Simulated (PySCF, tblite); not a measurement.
# C₃H₉OSeSi radical: geometry, infrared bands and EPR parameters

Wanted: the infrared bands and EPR parameters of C₃H₉OSeSi radical (`C[C@H](O)C[SiH][SeH]`), by calculation.

Programs: tblite 0.8.0 and PySCF 2.14.0, with density-fitted response routines of our own. Each step states its level of theory. These are calculated values for one molecule in the gas phase, unless marked as measured. Atoms are numbered from 0 throughout.

### 1 The molecule as given

15 atoms, charge 0, multiplicity 2; geometry from: force field or distance geometry start.

Bonds of the start (Å): C0–C1 1.53, C1–O2 1.39, C1–C3 1.54, C3–Si4 1.87, Si4–Se5 2.27, C0–H6 1.12, C0–H7 1.11, C0–H8 1.11, C1–H9 1.12, O2–H10 1.00, C3–H11 1.12, C3–H12 1.10, Si4–H13 1.47, Se5–H14 1.53.

### 2 Geometry optimisation with GFN2-xTB

Job settings and geometry (Å):

```
{"job": {"kind": "relax", "xc": "GFN2-xTB", "basis": "xTB"}, "charge": 0, "multiplicity": 2}
C     -1.621600    -1.023200     0.444800
C     -0.573200     0.083500     0.330800
O     -1.170400     1.323200     0.126500
C      0.449000    -0.235300    -0.776200
Si     1.838100     1.017000    -0.822600
Se     3.013800     0.977900     1.119300
H     -2.354200    -0.764200     1.244700
H     -2.174800    -1.120900    -0.509200
H     -1.148200    -1.995000     0.697500
H     -0.037900     0.119900     1.318800
H     -1.654700     1.280500    -0.751300
H      0.901500    -1.242300    -0.581800
H     -0.058100    -0.263400    -1.748000
H      1.289400     2.362000    -1.053500
H      3.296900    -0.511600     0.938400
```

The run is started by

```sh
> OMP_NUM_THREADS=1 python probes_run.py task.json out
```

This one command runs all jobs of the session in turn.

Log:

```text
step      E/eV     max force
  0    -542.67940    1.438
  1    -542.79157    0.702
  2    -542.82507    0.463
  3    -542.83998    0.233
  4    -542.84467    0.189
  5    -542.85042    0.196
  6    -542.85444    0.212
  7    -542.85814    0.152
  8    -542.86042    0.115
  9    -542.86246    0.129
 10    -542.86453    0.171
 11    -542.86667    0.160
 12    -542.86836    0.101
 13    -542.86948    0.073
 14    -542.87030    0.096
 15    -542.87097    0.099
 16    -542.87148    0.070
 17    -542.87187    0.043
 18    -542.87222    0.043
 19    -542.87258    0.061
 20    -542.87294    0.064
 21    -542.87327    0.049
 22    -542.87360    0.040
 23    -542.87400    0.052
 24    -542.87450    0.068
 25    -542.87506    0.074
 26    -542.87558    0.056
 27    -542.87602    0.049
 28    -542.87638    0.048
 29    -542.87672    0.043
 30    -542.87704    0.043
 31    -542.87735    0.039
 32    -542.87767    0.051
 33    -542.87802    0.054
 34    -542.87836    0.058
 35    -542.87868    0.047
 36    -542.87899    0.044
 37    -542.87935    0.052
 38    -542.87978    0.061
 39    -542.88028    0.068
 40    -542.88078    0.065
 41    -542.88128    0.067
 42    -542.88191    0.067
 43    -542.88277    0.082
 44    -542.88374    0.082
 45    -542.88459    0.121
 46    -542.88397    0.151
 47    -542.88594    0.074
 48    -542.88657    0.089
 49    -542.88794    0.123
 50    -542.88873    0.076
 51    -542.88938    0.193
 52    -542.89089    0.084
 53    -542.89182    0.074
 54    -542.89230    0.213
 55    -542.89351    0.074
 56    -542.89391    0.062
 57    -542.89459    0.132
 58    -542.89502    0.082
 59    -542.89565    0.058
 60    -542.89623    0.043
 61    -542.89679    0.075
 62    -542.89730    0.070
 63    -542.89824    0.071
 64    -542.89913    0.079
 65    -542.89804    0.240
 66    -542.90012    0.054
 67    -542.90056    0.058
 68    -542.90207    0.158
 69    -542.90292    0.060
 70    -542.90350    0.055
 71    -542.90458    0.077
 72    -542.90505    0.073
 73    -542.90640    0.082
 74    -542.90742    0.062
 75    -542.90693    0.239
 76    -542.90895    0.071
 77    -542.90946    0.052
 78    -542.90975    0.168
 79    -542.91055    0.044
 80    -542.91086    0.043
 81    -542.91161    0.132
 82    -542.91233    0.051
 83    -542.91269    0.062
 84    -542.91321    0.038
 85    -542.91343    0.050
 86    -542.91386    0.054
 87    -542.91417    0.044
 88    -542.91446    0.048
 89    -542.91470    0.046
 90    -542.91499    0.041
 91    -542.91529    0.039
 92    -542.91561    0.036
 93    -542.91591    0.030
 94    -542.91614    0.027
 95    -542.91635    0.032
 96    -542.91653    0.022
 97    -542.91663    0.023
 98    -542.91668    0.021
 99    -542.91674    0.027
100    -542.91685    0.039
101    -542.91707    0.050
102    -542.91742    0.051
103    -542.91778    0.035
104    -542.91802    0.034
105    -542.91818    0.036
106    -542.91838    0.034
107    -542.91869    0.033
108    -542.91898    0.026
109    -542.91914    0.022
110    -542.91922    0.022
111    -542.91929    0.022
112    -542.91936    0.023
113    -542.91944    0.021
114    -542.91949    0.021
115    -542.91957    0.023
116    -542.91971    0.027
117    -542.92001    0.041
118    -542.92052    0.052
119    -542.92106    0.066
120    -542.92138    0.035
121    -542.92151    0.032
122    -542.92156    0.028
123    -542.92171    0.022
124    -542.92189    0.030
125    -542.92207    0.036
126    -542.92222    0.033
127    -542.92236    0.030
128    -542.92254    0.034
129    -542.92275    0.034
130    -542.92297    0.032
131    -542.92321    0.041
132    -542.92352    0.053
133    -542.92391    0.058
134    -542.92421    0.049
135    -542.92431    0.032
136    -542.92446    0.038
137    -542.92463    0.045
138    -542.92493    0.047
139    -542.92548    0.073
140    -542.92655    0.132
141    -542.92864    0.227
142    -542.93144    0.242
143    -542.92020    0.438
144    -542.93774    0.180
145    -542.94066    0.173
146    -542.94173    0.265
147    -542.94606    0.080
148    -542.94717    0.073
149    -542.94980    0.151
150    -542.95114    0.063
151    -542.95182    0.041
152    -542.95213    0.037
153    -542.95229    0.024
154    -542.95239    0.022
155    -542.95246    0.020
156    -542.95252    0.018
157    -542.95262    0.018
158    -542.95271    0.023
159    -542.95280    0.029
160    -542.95286    0.027
161    -542.95291    0.023
162    -542.95294    0.020
163    -542.95298    0.017
164    -542.95303    0.020
165    -542.95309    0.021
166    -542.95317    0.017
167    -542.95322    0.015
168    -542.95326    0.011
169    -542.95328    0.011
170    -542.95330    0.013
171    -542.95333    0.018
172    -542.95335    0.017
173    -542.95337    0.011
174    -542.95339    0.009
```

Relaxation path: (not every step is listed)

| step | energy from step 0 (eV) | largest force (eV/Å) |
| --- | --- | --- |
| 0 | 0.0000 | 1.4376 |
| 1 | -0.1122 | 0.7025 |
| 2 | -0.1457 | 0.4627 |
| 3 | -0.1606 | 0.2327 |
| 4 | -0.1653 | 0.1888 |
| 5 | -0.1710 | 0.1965 |
| 6 | -0.1750 | 0.2116 |
| 7 | -0.1787 | 0.1519 |
| 8 | -0.1810 | 0.1152 |
| 24 | -0.1951 | 0.0683 |
| 40 | -0.2014 | 0.0650 |
| 56 | -0.2145 | 0.0622 |
| 72 | -0.2256 | 0.0727 |
| 88 | -0.2351 | 0.0477 |
| 104 | -0.2386 | 0.0344 |
| 120 | -0.2420 | 0.0347 |
| 136 | -0.2451 | 0.0377 |
| 152 | -0.2727 | 0.0369 |
| 168 | -0.2739 | 0.0114 |
| 169 | -0.2739 | 0.0106 |
| 170 | -0.2739 | 0.0127 |
| 171 | -0.2739 | 0.0181 |
| 172 | -0.2740 | 0.0169 |
| 173 | -0.2740 | 0.0114 |
| 174 | -0.2740 | 0.0095 |

Distances of close pairs at the start and the end, largest changes first:

| bond | before (Å) | after (Å) | change (Å) |
| --- | --- | --- | --- |
| Se5–H14 | 1.527 | 1.446 | -0.081 |
| C3–Si4 | 1.871 | 1.919 | +0.048 |
| O2–H10 | 1.003 | 0.964 | -0.039 |
| C3–H11 | 1.121 | 1.088 | -0.033 |
| C1–H9 | 1.124 | 1.096 | -0.028 |
| C0–H6 | 1.115 | 1.088 | -0.027 |
| C1–O2 | 1.391 | 1.418 | +0.027 |
| C0–H8 | 1.110 | 1.087 | -0.023 |

The final coordinates are the input of the step that follows.

### 3 Harmonic vibrations with GFN2-xTB

Job settings and geometry (Å):

```
{"job": {"kind": "ir", "xc": "GFN2-xTB", "basis": "xTB"}, "charge": 0, "multiplicity": 2}
C     -1.856830    -0.852925     0.330425
C     -0.446742    -0.280472     0.404786
O     -0.463956     1.124862     0.592159
C      0.387428    -0.624956    -0.827704
Si     1.851972     0.614650    -0.858681
Se     2.383139     1.302310     1.258399
H     -2.424092    -0.572615     1.215409
H     -2.372918    -0.471935    -0.551234
H     -1.817156    -1.937150     0.267244
H      0.060147    -0.662334     1.298797
H     -1.049073     1.521635    -0.063296
H      0.694786    -1.668013    -0.790528
H     -0.210682    -0.493780    -1.731227
H      1.445267     1.798283    -1.636582
H      3.814296     1.210430     1.070121
```

Log:

```text
mode    cm-1     km/mol
  1      47.6      1.38
  2      78.2      0.66
  3     115.4      9.68
  4     155.5     17.05
  5     204.5     10.44
  6     219.6      0.12
  7     331.0     35.14
  8     347.2    113.04
  9     364.6     26.27
 10     447.3     31.56
 11     466.9      3.09
 12     511.6     24.08
 13     608.9    125.96
 14     654.2     22.56
 15     738.6     77.43
 16     796.3     54.95
 17     883.9     18.14
 18     958.9      0.83
 19    1004.2     30.50
 20    1071.3      1.68
 21    1104.5     81.14
 22    1140.3     39.78
 23    1215.3      7.22
 24    1242.8      4.54
 25    1314.6     10.49
 26    1346.4     44.33
 27    1404.6      5.76
 28    1471.0      0.20
 29    1488.5      1.76
 30    1493.0      4.35
 31    2020.3    382.52
 32    2152.7    299.97
 33    2934.5     20.23
 34    2967.0     32.10
 35    3004.9     41.02
 36    3009.7     13.20
 37    3034.3     20.34
 38    3046.2     20.39
 39    3527.6     11.70
```

The strongest bands and the atoms that carry them (share of the mass-weighted mode):

| cm⁻¹ | km/mol | atoms |
| --- | --- | --- |
| 347 | 113.0 | H10 91 % |
| 609 | 126.0 | H13 84 % |
| 739 | 77.4 | C3 52 %, Si4 25 %, H12 11 % |
| 796 | 55.0 | C3 32 %, H11 31 %, H12 20 % |
| 1104 | 81.1 | C1 22 %, H12 21 %, H9 18 %, O2 16 % |
| 1346 | 44.3 | H9 59 %, H10 20 %, C1 14 % |
| 2020 | 382.5 | H14 99 % |
| 2153 | 300.0 | H13 96 % |

### 4 g tensor and hyperfine couplings: B3LYP/def2-TZVP-core+pcH-1

The job, as its differences from that of step 3:

```diff
@@ -1,2 +1,2 @@
-{"job": {"kind": "ir", "xc": "GFN2-xTB", "basis": "xTB"}, "charge": 0, "multiplicity": 2}
+{"job": {"kind": "epr", "basis": "pcH-1"}, "charge": 0, "multiplicity": 2}
 C     -1.856830    -0.852925     0.330425
```

Method: UKS B3LYP, def2-TZVP-core on Se, pcH-1 on C H O Si, non-relativistic, mean-field spin-orbit, GIAO.

Log:

```text
UKS, coarse grid
  cycle   1  E = -2885.93097498  |g| = 1.53e+00
  cycle   2  E = -2885.76513913  |g| = 9.69e-01
  cycle   3  E = -2885.93178891  |g| = 6.40e-01
  cycle   4  E = -2886.06688706  |g| = 9.93e-02
  cycle   5  E = -2886.06862919  |g| = 3.91e-02
  cycle   6  E = -2886.06920030  |g| = 9.73e-03
  cycle   7  E = -2886.06924370  |g| = 2.53e-03
  cycle   8  E = -2886.06924849  |g| = 9.81e-04
UKS, final grid
  cycle   1  E = -2886.06924366  |g| = 1.19e-03
  cycle   2  E = -2886.06924314  |g| = 1.56e-03
  cycle   3  E = -2886.06924436  |g| = 9.46e-05
  cycle   4  E = -2886.06924436  |g| = 3.73e-05
  cycle   5  E = -2886.06924436  |g| = 1.54e-05
E = -2886.06924436 Eh   <S^2> = 0.7515 (exact 0.7500)
g shifts (ppm)      1          2          3
  rmc          -151       -151       -151
  gc            105         59         38
  oz_so       -4016       1058      15384
  total       -4057        966      15276
hyperfine (MHz)  atom isotope    a_iso     a_fc   dipolar eigenvalues
    0   13C       2.05       2.05     -0.62     -0.55      1.17
    1   13C      13.99      13.98     -2.05     -1.61      3.65
    2   17O     -11.04     -11.06     -4.53      2.20      2.33
    3   13C      30.15      30.12     -4.81     -3.82      8.63
    4  29Si    -499.23    -499.67   -164.41     81.37     83.05
    5  77Se     -36.26     -35.95    -47.58    -42.07     89.65
    6    1H       5.74       5.74     -0.81     -0.32      1.13
    7    1H      -0.06      -0.06     -0.92     -0.64      1.56
    8    1H       0.95       0.95     -0.90     -0.61      1.51
    9    1H      -0.02      -0.03     -1.98     -1.06      3.04
   10    1H      -0.99      -0.99     -2.41     -1.14      3.55
   11    1H      10.30      10.31     -4.47     -2.88      7.35
   12    1H       1.73       1.71     -3.56     -1.50      5.06
   13    1H      83.76      83.70     -8.47      0.75      7.72
   14    1H      31.21      31.17     -3.68     -1.48      5.16
```

Wall time 2.4 min (1 thread of AMD EPYC 7B13, shared host); peak memory 1.3 GiB.

Principal g values 1.99826, 2.00329, 2.01760; g(iso) = 2.00638, against 2.00232 for a free electron.

Hyperfine couplings; where a row names several nuclei, a(iso) is their mean (it holds for fast rotation or exchange) and the dipolar term the largest among them:

| nuclei | isotope | a(iso) (MHz) | a(iso) (G, at g = 2.0023) | largest dipolar term (MHz) |
| --- | --- | --- | --- | --- |
| Si4 | 29Si | -499.2 | -178.1 | -164.4 |
| H13 | 1H | 83.8 | 29.9 | -8.5 |
| Se5 | 77Se | -36.3 | -12.9 | 89.6 |
| H14 | 1H | 31.2 | 11.1 | 5.2 |
| C3 | 13C | 30.1 | 10.8 | 8.6 |
| C1 | 13C | 14.0 | 5.0 | 3.7 |
| O2 | 17O | -11.0 | -3.9 | -4.5 |
| H11 | 1H | 10.3 | 3.7 | 7.3 |
| H6, H7, H8 | 1H | 2.2 | 0.8 | 1.6 |
| C0 | 13C | 2.1 | 0.7 | 1.2 |
| H12 | 1H | 1.7 | 0.6 | 5.1 |
| H10 | 1H | -1.0 | -0.4 | 3.6 |
| H9 | 1H | 0.0 | 0.0 | 3.0 |

Mulliken spin populations:

C0 0.00; C1 0.01; O2 0.01; C3 0.01; Si4 0.89; Se5 0.05; H6 0.00; H7 0.00; H8 0.00; H9 0.00; H10 0.00; H11 0.00; H12 0.00; H13 0.03; H14 0.01

In first order the couplings over 0.8 MHz of 1H give 128 distinct lines over 48.0 G, if the averaged nuclei exchange fast; the same motion can average rows kept apart here too.

Orbitals, density, ELF and potential are computed afterwards from the orbital file.

ELF in a plane through or near 6 of the atoms.

Ten even steps from ' ' (0.00) to '@' (1.00):
```
                                                        
                                                        
              ..::....                                  
            ::==**++==                                  
          ..==##%%%%##..            ++##::              
          --++++==##%%..          ==@@@@%%::            
      ..--++**::**::**..    ....  **@@@@@@==            
      ::**%%**--++--++    ..====--**@@@@%%::            
      --##%%##::::--**    ::--::%%====%%==..            
      ..==++==++##%%##..  --::--@@..**==::              
            ..==++....==++**%%**++++****::              
            ::**..####==@@++**==  --**++..              
          ::**%%::**##++%%++%%##..  ----..              
          ==##@@%%::..++**##@@@@##                      
          ==##@@@@%%++::::##@@@@@@                      
          ::**%%%%##==    ++@@@@%%                      
            ..--++--..      ====..                      
                                                        
                                                        
                                                        
```
The map spans 13.1 Å across and 8.7 Å up, centred on the molecule. Atoms in the plane (x, y in Å): C0 (2.0, 0.3), C1 (0.5, 0.4), Si4 (-1.9, -0.9), Se5 (-2.7, 1.3), H6 (2.4, 1.3), H12 (0.4, -1.8).

On the surface of density 0.002 e/bohr³ the electrostatic potential runs from -1.32 V near O2 to 2.17 V near H10.

The spin density lies nearest to Si4 68 %; H13 10 %; Se5 9 %.

### 5 Results

```
                                                                  quantity                    value
                                 strongest single infrared mode (GFN2-xTB)    2020 cm⁻¹, 383 km/mol
                                              zero-point energy (GFN2-xTB)            69.9 kcal/mol
                                                            g(iso) (B3LYP)                  2.00638
                                                                      ⟨S²⟩       0.751 (exact 0.75)
                                        largest a(iso) (averaged by class)  29Si on Si4, -499.2 MHz
potential on the surface of density 0.002 e/bohr³, 1st and 99th percentile       -1.32 V and 2.17 V
```

**Reading.** Relaxing lowered the energy by 0.274 eV in 174 steps; the close pair that moved most is Se5–H14, from 1.527 to 1.446 Å. No mode is imaginary among the 39: a minimum at this level. The strongest single mode, at 2020 cm⁻¹, moves mainly H14. Unscaled tight-binding wavenumbers are off by several per cent, some by more. Its intensities can rank the bands wrongly. Si4 carries the largest spin population, 0.89 e. The isotropic g lies 4.1 ppt above the free-electron value. The hyperfine terms hold no scalar relativity, which the heavier nuclei need. These values are for one conformer; the search (at its own cheap level) found 1 more, at 0.26 kcal/mol, and measured spectra average over such forms.
